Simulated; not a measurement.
This session for a geometry optimisation of GeH₈OSSi₂, SMILES [SiH3]S[SiH2][O][GeH3] with the program, Python API holds a mistake.

Notebook, run cell by cell (the value of a cell's last expression is shown):

In [1]:
```python
import dft as az
import numpy as np
```

In [2]:
```python
geometry_ang = [
    ("Si", (2.5703, 0.6049, -0.1291)),
    ("S", (1.3686, 1.5843, 1.3584)),
    ("Si", (-0.309, 0.289, 1.0089)),
    ("O", (-0.9086, 0.5478, -0.5817)),
    ("Ge", (-2.2181, -0.6549, -0.7977)),
    ("H", (2.7319, -0.8148, 0.2194)),
    ("H", (1.9235, 0.719, -1.4451)),
    ("H", (3.8933, 1.2441, -0.1834)),
    ("H", (0.1173, -1.1101, 1.1775)),
    ("H", (-1.3593, 0.5997, 1.9914)),
    ("H", (-1.6456, -2.0914, -0.6782)),
    ("H", (-2.8394, -0.4817, -2.2069)),
    ("H", (-3.325, -0.4358, 0.2665)),
]
geometry = az.Crystal.molecule()
for symbol, xyz in geometry_ang:
    geometry = geometry.atom(symbol, xyz)
```

In [3]:
```python
calc = (
    geometry.calculation()
    .basis(gaussian="def2-SVP")
    .functional("r2scan", dispersion="d4")
)
symbols = [site.symbol for site in geometry.cartesian_sites]
start = np.array([site.position_ang for site in geometry.cartesian_sites], dtype=float)
def progress(event):
    if event["event"] == "relax_step":
        row = event["data"]
        print(f"step {row['step']:3d}  E = {row['lagrangian_ev']:.6f} eV  max force {row['allowed_force_max_ev_ang']:.4f} eV/A")
```

In [4]:
```python
r = calc.relax(force_tolerance=0.02, max_steps=30).session().plan().execute(on_event=progress).report()
end = np.array(r["positions_ang"])
```
```text
step   1  E = -85268.183160 eV  max force 1.4621 eV/A
step   2  E = -85268.393476 eV  max force 1.0583 eV/A
step   3  E = -85268.472802 eV  max force 0.4538 eV/A
step   4  E = -85268.518978 eV  max force 0.2853 eV/A
step   5  E = -85268.547058 eV  max force 0.2040 eV/A
step   6  E = -85268.553932 eV  max force 0.0817 eV/A
step   7  E = -85268.559009 eV  max force 0.1900 eV/A
step   8  E = -85268.560780 eV  max force 0.1920 eV/A
step   9  E = -85268.563676 eV  max force 0.1347 eV/A
step  10  E = -85268.566992 eV  max force 0.0180 eV/A
step  11  E = -85268.568348 eV  max force 0.0281 eV/A
step  12  E = -85268.568938 eV  max force 0.0482 eV/A
step  13  E = -85268.569329 eV  max force 0.0699 eV/A
step  14  E = -85268.570273 eV  max force 0.0773 eV/A
step  15  E = -85268.571426 eV  max force 0.0611 eV/A
step  16  E = -85268.572769 eV  max force 0.0672 eV/A
step  17  E = -85268.573698 eV  max force 0.0743 eV/A
step  18  E = -85268.575286 eV  max force 0.0729 eV/A
step  19  E = -85268.576023 eV  max force 0.0968 eV/A
step  20  E = -85268.575848 eV  max force 0.1240 eV/A
step  21  E = -85268.577436 eV  max force 0.0843 eV/A
step  22  E = -85268.578061 eV  max force 0.0739 eV/A
step  23  E = -85268.578908 eV  max force 0.0703 eV/A
step  24  E = -85268.579868 eV  max force 0.1040 eV/A
step  25  E = -85268.580402 eV  max force 0.0907 eV/A
step  26  E = -85268.581804 eV  max force 0.0562 eV/A
step  27  E = -85268.582451 eV  max force 0.0576 eV/A
step  28  E = -85268.582982 eV  max force 0.0756 eV/A
step  29  E = -85268.583459 eV  max force 0.0653 eV/A
step  30  E = -85268.584372 eV  max force 0.0612 eV/A
Traceback (most recent call last):
  File "<cell 4>", line 1, in <module>
    r = calc.relax(force_tolerance=0.02, max_steps=30).session().plan().execute(on_event=progress).report()
        ~~~~~~~~~~~~~~~~~~~~~~~~~~~~~~~~~~~~~~~~~~~~~~~~~~~~~~~~~~~~~~~~~~~~~~~^^^^^^^^^^^^^^^^^^^
  ...
dft.NonConvergedError: geometry relaxation did not converge after 30 steps: max|allowed force component| = 6.12e-2 eV/Å (threshold 2.0e-2). Raise `relax.max_steps` over both its present limit and 30, loosen `relax.f_tol`, or start from a geometry closer to equilibrium. Where this run's directory can be resumed (`checkpoint.write`), a resume goes on for up to `relax.max_steps` more
```

Find the fault and give the corrected session.

The correction:

```diff
--- before
+++ after
@@
 # %%
-r = calc.relax(force_tolerance=0.02, max_steps=30).session().plan().execute(on_event=progress).report()
+r = calc.relax(force_tolerance=0.02, max_steps=100).session().plan().execute(on_event=progress).report
 end = np.array(r["positions_ang"])
```

The cells in order, each with its output:

(earlier cells as before)

**Cell 4**
```python
r = calc.relax(force_tolerance=0.02, max_steps=100).session().plan().execute(on_event=progress).report
end = np.array(r["positions_ang"])
```
Output:
```text
step   1  E = -85268.183160 eV  max force 1.4621 eV/A
step   2  E = -85268.393476 eV  max force 1.0583 eV/A
step   3  E = -85268.472802 eV  max force 0.4538 eV/A
step   4  E = -85268.518978 eV  max force 0.2853 eV/A
step   5  E = -85268.547058 eV  max force 0.2040 eV/A
step   6  E = -85268.553932 eV  max force 0.0817 eV/A
step   7  E = -85268.559009 eV  max force 0.1900 eV/A
step   8  E = -85268.560780 eV  max force 0.1920 eV/A
step   9  E = -85268.563676 eV  max force 0.1347 eV/A
step  10  E = -85268.566992 eV  max force 0.0180 eV/A
step  11  E = -85268.568348 eV  max force 0.0281 eV/A
step  12  E = -85268.568938 eV  max force 0.0482 eV/A
step  13  E = -85268.569329 eV  max force 0.0699 eV/A
step  14  E = -85268.570273 eV  max force 0.0773 eV/A
step  15  E = -85268.571426 eV  max force 0.0611 eV/A
step  16  E = -85268.572769 eV  max force 0.0672 eV/A
step  17  E = -85268.573698 eV  max force 0.0743 eV/A
step  18  E = -85268.575286 eV  max force 0.0729 eV/A
step  19  E = -85268.576023 eV  max force 0.0968 eV/A
step  20  E = -85268.575848 eV  max force 0.1240 eV/A
step  21  E = -85268.577436 eV  max force 0.0843 eV/A
step  22  E = -85268.578061 eV  max force 0.0739 eV/A
step  23  E = -85268.578908 eV  max force 0.0703 eV/A
step  24  E = -85268.579868 eV  max force 0.1040 eV/A
step  25  E = -85268.580402 eV  max force 0.0907 eV/A
step  26  E = -85268.581804 eV  max force 0.0562 eV/A
step  27  E = -85268.582451 eV  max force 0.0576 eV/A
step  28  E = -85268.582982 eV  max force 0.0756 eV/A
step  29  E = -85268.583459 eV  max force 0.0653 eV/A
step  30  E = -85268.584372 eV  max force 0.0612 eV/A
step  31  E = -85268.584817 eV  max force 0.0122 eV/A
step  32  E = -85268.585068 eV  max force 0.0388 eV/A
step  33  E = -85268.585184 eV  max force 0.0228 eV/A
step  34  E = -85268.585294 eV  max force 0.0025 eV/A
step  35  E = -85268.585377 eV  max force 0.0114 eV/A
```

**Cell 5**
```python
print("reference energy %16.6f eV" % r["reference_energy_ev"])
print("total energy     %16.6f eV" % r["free_energy_ev"])
print("occupied (up, down):", r["n_occupied"], " virtual:", r["n_virtual"], " frozen:", r["n_frozen"])
```
Output:
```text
reference energy    -85268.486466 eV
total energy        -85268.585390 eV
occupied (up, down): [46, 46]  virtual: [94, 94]  frozen: 0
```

**Cell 6**
```python
print("bond        before    after (A)")
for i, j in [(0, 1), (0, 5), (0, 6), (0, 7), (1, 2), (2, 3), (2, 8), (2, 9), (3, 4), (4, 10), (4, 11), (4, 12)]:
    d0, d1 = (np.linalg.norm(xyz[i] - xyz[j]) for xyz in (start, end))
    print(f"{symbols[i]}{i}-{symbols[j]}{j}".ljust(10), f"{d0:8.4f} {d1:8.4f}")
```
Output:
```text
bond        before    after (A)
Si0-S1       2.1485   2.1531
Si0-H5       1.4708   1.4963
Si0-H6       1.4708   1.4906
Si0-H7       1.4703   1.4895
S1-Si2       2.1481   2.1523
Si2-O3       1.7194   1.6522
Si2-H8       1.4723   1.4952
Si2-H9       1.4714   1.4874
O3-Ge4       1.7911   1.7877
Ge4-H10      1.5510   1.5370
Ge4-H11      1.5498   1.5325
Ge4-H12      1.5510   1.5328
```

**Cell 7**
```python
charges = r["charge_distribution"]
print("dipole moment", round(4.803205 * float(np.linalg.norm(charges["dipole_moment_e_ang"])), 3), "D")
print("Mulliken:", [(s, round(q, 3)) for s, q in zip(symbols, charges["mulliken_charges_e"])])
with open("geh8ossi2_opt.xyz", "w") as handle:
    handle.write(f"{len(symbols)}\nrelaxed GeH8OSSi2\n")
    handle.writelines(f"{s:2s} {x:11.6f} {y:11.6f} {z:11.6f}\n" for s, (x, y, z) in zip(symbols, end))
```
Output:
```text
dipole moment 2.598 D
Mulliken: [('Si', 0.381), ('S', -0.45), ('Si', 0.666), ('O', -0.63), ('Ge', 0.591), ('H', -0.076), ('H', -0.053), ('H', -0.053), ('H', -0.089), ('H', -0.081), ('H', -0.073), ('H', -0.068), ('H', -0.064)]
```

File `geh8ossi2_opt.xyz` afterwards:
```text
13
relaxed GeH8OSSi2
Si    2.072236    0.581859   -0.515256
S     1.570937    1.412188    1.407000
Si   -0.297138    0.369934    1.644809
O    -1.149979    0.411016    0.230297
Ge   -1.813112   -0.768986   -0.937428
H     1.698800   -0.866144   -0.568585
H     1.383873    1.291833   -1.630595
H     3.546262    0.722399   -0.677124
H    -0.047747   -1.054000    2.026551
H    -1.017293    1.085415    2.731905
H    -1.422615   -2.180229   -0.470303
H    -1.190714   -0.429460   -2.296067
H    -3.333610   -0.575725   -0.945204
```

Total energies depend on the basis set; only differences at equal settings carry meaning. The end point is the stationary point reached from this start; no frequency run checks that it is a minimum, and the basis set is modest. Total less reference energy is the dispersion correction. Finished in 4.6 min on 1 thread of Intel(R) Xeon(R) Gold 6455B (Sapphire Rapids), with other jobs on the host, peak memory 0.31 GiB.

(Lines on the test bed's own set-up are left out of the output.)
